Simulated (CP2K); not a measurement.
**CdO2 under changes of volume**

One of the cells (14.470 Å³/atom); the others are scaled copies at fixed shape and fractional positions:

```
Cd O
1.0
     3.47623    0.00000    0.00000
    -1.73811    3.01050    0.00000
     0.00000    0.00000    4.14808
Cd O
1 2
Direct
  0.00000 0.00000 0.00000
  0.33333 0.66667 0.24422
  0.66667 0.33333 0.75578
```

The cell comes from a database or a generator and needn't be the stable form of this composition.

| Property | Result |
| --- | --- |
| Program | CP2K 2026.2 |
| Functional | PBEsol |
| Potentials or basis | POTENTIAL_UZH Cd GTH-PBE-q12, O GTH-PBE-q6; TZVP-MOLOPT-PBE-GTH basis |
| Density cutoff | 8163 eV |
| k mesh | 9 × 9 × 7 |
| Occupations | fermi-dirac, width 0.05 eV |
| Spin | no spin polarisation |

| volume (Å³/atom) | energy over the lowest point (meV/atom) | pressure (GPa) | largest force (eV/Å) |
| --- | --- | --- | --- |
| 13.602 | 0.00 | -3.7 | 0.266 |
| 13.891 | 8.68 | -5.6 | 0.122 |
| 14.181 | 20.64 | -7.3 | 0.000 |
| 14.470 | 35.43 | -8.8 | 0.112 |
| 14.760 | 52.71 | -10.1 | 0.215 |
| 15.049 | ? | ? | ? |
| 15.338 | 93.46 | -12.1 | 0.400 |

Task: What does the run at 15.049 Å³/atom give?

Result: Energy over the lowest point 72.15 meV/atom; pressure -11.2 GPa; largest force 0.311 eV/Å.

Worked out: A Birch-Murnaghan fit of order 3 (a polynomial in V^(-2/3)) to the other rows has no minimum within the range. It gives 72.14 meV/atom at 15.049 Å³/atom, against the run's 72.15, and -dE/dV = -11.3 GPa, against -11.2.

Energies are extrapolated to zero smearing.

Caveats: the potentials were made for another functional, which shifts forces and pressure; the basis of atomic orbitals isn't converged, which shifts pressures, moduli and gaps.

Time and hardware: 7 timed runs behind this (PBEsol single point; inputs of 3 atoms) needed 42 to 53 s of wall time each (median 45 s), on one thread of Arm Neoverse V1. Launch command: `OMP_NUM_THREADS=1 cp2k.psmp -i cdo2_eos.inp -o cdo2_eos.out`. The hosts were shared, so the times are rough.
